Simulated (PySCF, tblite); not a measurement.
# C3H5BrF4Ge: geometry, infrared bands and NMR shifts

Aim: predict the infrared bands and NMR shifts of C3H5BrF4Ge (`F[C@H](CBr)[GeH2][C](F)(F)F`).

The runs use tblite 0.8.0 and PySCF 2.14.0, with density-fitted response routines of our own; the level of theory stands in each step. All values are computed, except where a source is named. Atoms count from 0, in the outputs and in this text.

**1. Starting geometry**

14 atoms, charge 0, multiplicity 1; geometry from: force field or distance geometry start.

Bonds of the start (Å): F0–C1 1.39, C1–C2 1.46, C2–Br3 1.91, C1–Ge4 1.89, Ge4–C5 1.91, C5–F6 1.40, C5–F7 1.38, C5–F8 1.39, C1–H9 1.13, C2–H10 1.11, C2–H11 1.14, Ge4–H12 1.57, Ge4–H13 1.55.

**2. Geometry optimisation with GFN2-xTB**

What the job is given:

```
{"job": {"kind": "relax", "xc": "GFN2-xTB", "basis": "xTB"}, "charge": 0, "multiplicity": 1}
F     -1.547900    -0.947200    -1.288400
C     -1.078900    -0.678800    -0.004600
C     -1.737300     0.528400     0.493800
Br    -1.519900     2.144700    -0.497900
Ge     0.808700    -0.746600    -0.096500
C      1.818900     0.567300     0.856800
F      3.166800     0.217400     0.702900
F      1.774200     1.846700     0.331100
F      1.611600     0.551400     2.230000
H     -1.445000    -1.548400     0.617400
H     -1.487100     0.687900     1.562000
H     -2.857300     0.306400     0.503000
H      1.235500    -0.800500    -1.603700
H      1.257000    -2.129300     0.452000
```

Launch:

```bash
OMP_NUM_THREADS=1 python probes_run.py task.json out
```

This one command runs all jobs of the session in turn.

What it wrote:

```text
step      E/eV     max force
  0    -921.84312    3.275
  1    -922.27346    1.489
  2    -922.36105    0.733
  3    -922.40333    0.619
  4    -922.43887    0.467
  5    -922.45294    0.313
  6    -922.46529    0.262
  7    -922.47396    0.214
  8    -922.48203    0.235
  9    -922.48836    0.241
 10    -922.49366    0.201
 11    -922.49725    0.150
 12    -922.49977    0.203
 13    -922.50236    0.177
 14    -922.50537    0.136
 15    -922.50867    0.150
 16    -922.51214    0.204
 17    -922.51575    0.237
 18    -922.51992    0.192
 19    -922.52558    0.268
 20    -922.53299    0.301
 21    -922.54015    0.209
 22    -922.54563    0.183
 23    -922.54904    0.159
 24    -922.55124    0.144
 25    -922.55408    0.129
 26    -922.55727    0.180
 27    -922.56072    0.183
 28    -922.56413    0.184
 29    -922.56787    0.153
 30    -922.57234    0.181
 31    -922.57760    0.183
 32    -922.58305    0.215
 33    -922.58858    0.225
 34    -922.59446    0.212
 35    -922.60057    0.231
 36    -922.60638    0.265
 37    -922.61160    0.263
 38    -922.61710    0.271
 39    -922.62425    0.251
 40    -922.63530    0.255
 41    -922.64056    0.202
 42    -922.64669    0.207
 43    -922.65121    0.207
 44    -922.65603    0.205
 45    -922.66012    0.163
 46    -922.66244    0.086
 47    -922.66392    0.087
 48    -922.66505    0.085
 49    -922.66643    0.102
 50    -922.66788    0.094
 51    -922.66916    0.089
 52    -922.67025    0.099
 53    -922.67137    0.095
 54    -922.67260    0.095
 55    -922.67366    0.069
 56    -922.67433    0.059
 57    -922.67472    0.050
 58    -922.67499    0.055
 59    -922.67528    0.060
 60    -922.67558    0.044
 61    -922.67586    0.040
 62    -922.67608    0.034
 63    -922.67626    0.035
 64    -922.67644    0.041
 65    -922.67660    0.029
 66    -922.67673    0.022
 67    -922.67683    0.029
 68    -922.67693    0.025
 69    -922.67706    0.031
 70    -922.67722    0.030
 71    -922.67734    0.023
 72    -922.67741    0.017
 73    -922.67746    0.020
 74    -922.67752    0.020
 75    -922.67762    0.026
 76    -922.67775    0.026
 77    -922.67787    0.022
 78    -922.67795    0.020
 79    -922.67799    0.016
 80    -922.67803    0.019
 81    -922.67809    0.020
 82    -922.67814    0.020
 83    -922.67818    0.019
 84    -922.67820    0.013
 85    -922.67822    0.011
 86    -922.67824    0.010
 87    -922.67825    0.009
```

Step by step: (not every step is listed)

```
step  energy from step 0 (eV)  largest force (eV/Å)
   0                   0.0000                3.2750
   1                  -0.4303                1.4888
   2                  -0.5179                0.7334
   3                  -0.5602                0.6192
   4                  -0.5957                0.4669
   5                  -0.6098                0.3129
   6                  -0.6222                0.2624
   7                  -0.6308                0.2139
   8                  -0.6389                0.2346
  15                  -0.6656                0.1502
  22                  -0.7025                0.1835
  29                  -0.7247                0.1531
  36                  -0.7633                0.2648
  43                  -0.8081                0.2068
  50                  -0.8248                0.0936
  57                  -0.8316                0.0496
  64                  -0.8333                0.0412
  71                  -0.8342                0.0227
  78                  -0.8348                0.0204
  82                  -0.8350                0.0197
  83                  -0.8351                0.0189
  84                  -0.8351                0.0128
  85                  -0.8351                0.0110
  86                  -0.8351                0.0105
  87                  -0.8351                0.0090
```

Distances of close pairs at the start and the end, largest changes first:

```
   bond  before (Å)  after (Å)  change (Å)
 C1–Ge4       1.891      2.012      +0.121
 Ge4–C5       1.912      2.020      +0.108
Ge4–H12       1.567      1.494      -0.074
  C5–F6       1.401      1.341      -0.060
 C2–H11       1.142      1.090      -0.052
Ge4–H13       1.554      1.502      -0.051
  C1–C2       1.463      1.513      +0.050
  C5–F7       1.384      1.336      -0.048
```

The final coordinates are the input of the step that follows.

**3. Infrared spectrum with GFN2-xTB**

What the job is given:

```
{"job": {"kind": "ir", "xc": "GFN2-xTB", "basis": "xTB"}, "charge": 0, "multiplicity": 1}
F     -1.732005    -1.503927    -0.764015
C     -1.063011    -0.784940     0.213880
C     -1.765439     0.533741     0.452069
Br    -1.263990     1.863127    -0.880243
Ge     0.842173    -0.657667    -0.421796
C      1.822920     0.471202     0.936489
F      2.986052    -0.087237     1.300994
F      2.093843     1.715431     0.531123
F      1.086614     0.586104     2.067210
H     -1.138438    -1.394186     1.124620
H     -1.482996     0.944018     1.420322
H     -2.847289     0.415722     0.393349
H      1.002553    -0.077124    -1.788676
H      1.458334    -2.024736    -0.327469
```

What it wrote:

```text
mode    cm-1     km/mol
  1       4.9      0.55
  2      33.3      0.79
  3      64.4      4.66
  4      84.3      9.91
  5     107.4      2.63
  6     182.1      0.02
  7     197.0      2.32
  8     232.8      1.49
  9     280.5      2.81
 10     302.0     40.77
 11     418.3     43.04
 12     444.2     10.90
 13     458.0      9.91
 14     494.4     22.14
 15     519.6     46.53
 16     570.8     12.01
 17     637.5     82.54
 18     644.2    125.01
 19     681.3      2.33
 20     800.4    104.89
 21     839.2     20.30
 22     987.0     30.92
 23    1002.1    189.60
 24    1038.5     10.83
 25    1049.2    217.13
 26    1103.0    124.01
 27    1129.3     23.39
 28    1174.9     10.77
 29    1246.1     15.97
 30    1268.2     14.02
 31    1411.9      7.36
 32    1996.0    170.16
 33    2073.8    357.56
 34    2883.7     19.98
 35    2998.1      2.04
 36    3007.7      1.52
```

The strongest bands and the atoms that carry them (share of the mass-weighted mode):

```
cm⁻¹  km/mol                                atoms
 638    82.5  F8 21 %, F7 21 %, C5 19 %, H13 18 %
 644   125.0          H13 47 %, H12 20 %, F6 11 %
 800   104.9                   H12 50 %, H13 46 %
1002   189.6                     C5 68 %, F8 24 %
1049   217.1            C5 70 %, F6 17 %, F7 11 %
1103   124.0                     C5 65 %, F7 17 %
1996   170.2                   H13 78 %, H12 21 %
2074   357.6                   H12 78 %, H13 20 %
```

**4. Shielding tensors: PBE0/pcSseg-1**

The job, as its differences from that of step 3:

```diff
@@ -1,2 +1,2 @@
-{"job": {"kind": "ir", "xc": "GFN2-xTB", "basis": "xTB"}, "charge": 0, "multiplicity": 1}
+{"job": {"kind": "nmr", "xc": "PBE0", "basis": "pcSseg-1"}, "charge": 0, "multiplicity": 1}
 F     -1.732005    -1.503927    -0.764015
```

Level: GIAO PBE0/pcSseg-1 NMR shielding, non-relativistic, gas phase.

What it wrote:

```text
coarse grid: 63848 points
cycle   1  E = -5166.0442083511  dE = -7.557e-01  |g| = 1.411e+00  |ddm| = 3.521e+00
cycle   2  E = -5165.8439817384  dE =  2.002e-01  |g| = 1.710e+00  |ddm| = 1.471e+00
cycle   3  E = -5166.2242192754  dE = -3.802e-01  |g| = 2.611e-01  |ddm| = 1.019e+00
cycle   4  E = -5166.2334408403  dE = -9.222e-03  |g| = 8.345e-02  |ddm| = 1.633e-01
cycle   5  E = -5166.2341243015  dE = -6.835e-04  |g| = 1.779e-02  |ddm| = 5.467e-02
cycle   6  E = -5166.2341722050  dE = -4.790e-05  |g| = 5.519e-03  |ddm| = 1.557e-02
cycle   7  E = -5166.2341779310  dE = -5.726e-06  |g| = 1.449e-03  |ddm| = 4.498e-03
final grid: 133016 points
cycle   8  E = -5166.2341266651  dE =  2.154e-07  |g| = 1.877e-03  |ddm| = 2.501e-03
cycle   9  E = -5166.2341259408  dE =  7.243e-07  |g| = 2.702e-03  |ddm| = 2.983e-03
cycle  10  E = -5166.2341272367  dE = -1.296e-06  |g| = 2.039e-04  |ddm| = 1.855e-03
cycle  11  E = -5166.2341272431  dE = -6.434e-09  |g| = 3.064e-05  |ddm| = 1.432e-04
cycle  12  E = -5166.2341272433  dE = -1.128e-10  |g| = 5.106e-06  |ddm| = 1.813e-05
converged SCF energy = -5166.2341272433

GIAO shielding tensors (ppm)
atom      isotropic    diamagn.    paramagn.     s11        s22        s33       span
  0 F      402.490     473.748     -71.258    338.127    416.755    452.587    114.461
  1 C       86.557     246.414    -159.856     55.383     77.734    126.556     71.173
  2 C      135.727     246.163    -110.437    105.640    144.753    156.788     51.148
  3 Br    2257.655    3123.790    -866.136   1695.252   2169.649   2908.063   1212.811
  4 Ge    1494.167    2753.704   -1259.537   1435.108   1478.163   1569.231    134.123
  5 C       47.862     248.484    -200.621     42.835     44.660     56.093     13.259
  6 F      233.719     471.690    -237.971    141.554    233.575    326.028    184.475
  7 F      234.611     473.739    -239.129    142.827    238.127    322.878    180.051
  8 F      234.181     476.649    -242.468    138.244    229.785    334.514    196.270
  9 H       25.890      29.636      -3.746     23.269     26.035     28.366      5.097
 10 H       27.487      29.047      -1.560     23.262     25.144     34.055     10.792
 11 H       27.358      27.578      -0.219     20.650     25.907     35.518     14.867
 12 H       26.521      27.583      -1.062     19.724     23.919     35.919     16.195
 13 H       27.328      27.801      -0.473     20.419     22.498     39.066     18.648
```

Run time: 54 s. Hardware: 1 thread of Arm Neoverse V1, shared host; peak memory 1.1 GiB.

Shifts follow as δ = σ(reference) − σ, with reference shieldings (ppm) from runs at the same level and on the same kind of geometry: 1H TMS 31.72, 13C TMS 186.9, 19F CFCl3 170.9, 73Ge GeMe4 1331, 79Br HBr 2622. The references are single molecules in the gas phase, so shifts against H2O, NH3, PH3, H3PO4 or CFCl3 are not on the usual liquid scales and can be off by tens of ppm. Atoms listed in one row are averaged.

```
     atoms                               environment  σ (ppm)  δ (ppm)
        C5                                CF3 carbon     47.9    139.1
        C1                 sp3 CH bonded to F and Ge     86.6    100.4
        C2                      sp3 CH2 bonded to Br    135.7     51.2
        H9  hydrogen on an sp3 CH bonded to F and Ge    25.89     5.83
       H12     hydrogen on a germanium bonded to 2 C    26.52     5.20
       H13     hydrogen on a germanium bonded to 2 C    27.33     4.39
       H11       hydrogen on an sp3 CH2 bonded to Br    27.36     4.36
       H10       hydrogen on an sp3 CH2 bonded to Br    27.49     4.23
F6, F7, F8                   fluorine of a CF3 group    234.2    -63.2
        F0                 fluorine on an sp3 carbon    402.5   -231.5
       Br3                       bromine bonded to C     2258      364
       Ge4              germanium bonded to 2 C, 2 H     1494     -163
```

Charges from the same density, by scheme (e):

```
     atoms  Mulliken    IAO  Hirshfeld  ESP fit
        F0     -0.33  -0.32      -0.12    -0.21
        C1     -0.07  -0.04      -0.02     0.24
        C2     -0.16  -0.31      -0.06    -0.66
       Br3     -0.17  -0.05      -0.02    -0.04
       Ge4      0.41   0.59       0.30     0.09
        C5      0.54   0.58       0.17     0.43
F6, F7, F8     -0.27  -0.28      -0.10    -0.18
```

Mayer bond orders: F0–C1 0.84, C1–C2 0.98, C2–Br3 1.00, C1–Ge4 0.86, Ge4–C5 0.79, C5–F6 0.97, C5–F7 0.98, C5–F8 0.93.

**5. What came out**

| quantity | value |
| --- | --- |
| strongest single infrared mode (GFN2-xTB) | 2074 cm⁻¹, 358 km/mol |
| zero-point energy (GFN2-xTB) | 46.3 kcal/mol |
| 13C shifts against TMS (PBE0/pcSseg-1) | 139.1, 100.4, 51.2 ppm |
| 1H shifts against TMS (PBE0/pcSseg-1) | 5.83, 5.20, 4.39, 4.36, 4.23 ppm |
| 19F shifts against CFCl3 (PBE0/pcSseg-1, means over atoms taken as alike) | -63.2, -231.5 ppm |
| 79Br shifts against HBr (PBE0/pcSseg-1) | 364 ppm |
| 73Ge shifts against GeMe4 (PBE0/pcSseg-1) | -163 ppm |

In words: Over 87 steps the energy fell by 0.835 eV; of the close pairs, C1–Ge4 changed most, 1.891 to 2.012 Å. All 36 modes are real, so the xTB geometry is a minimum. The strongest single mode, at 2074 cm⁻¹, moves mainly H12. GFN2-xTB is a fitted tight-binding method: band positions and strengths are rough. Its intensities can rank the bands wrongly. C2 stands next to heavy halogen, whose spin-orbit shielding this run leaves out, so the computed shift lies too far downfield, most of all for carbon beside Br or I. The most deshielded hydrogen is H9 (hydrogen on an sp3 CH bonded to F and Ge), at 5.83 ppm: its carbon carries F, which withdraws density. At PBE0/pcSseg-1: The largest span, 1213 ppm, is at Br3, where the paramagnetic term is -866 ppm. Spin-orbit coupling is left out, which matters for shieldings and couplings at and beside the heavy atoms.
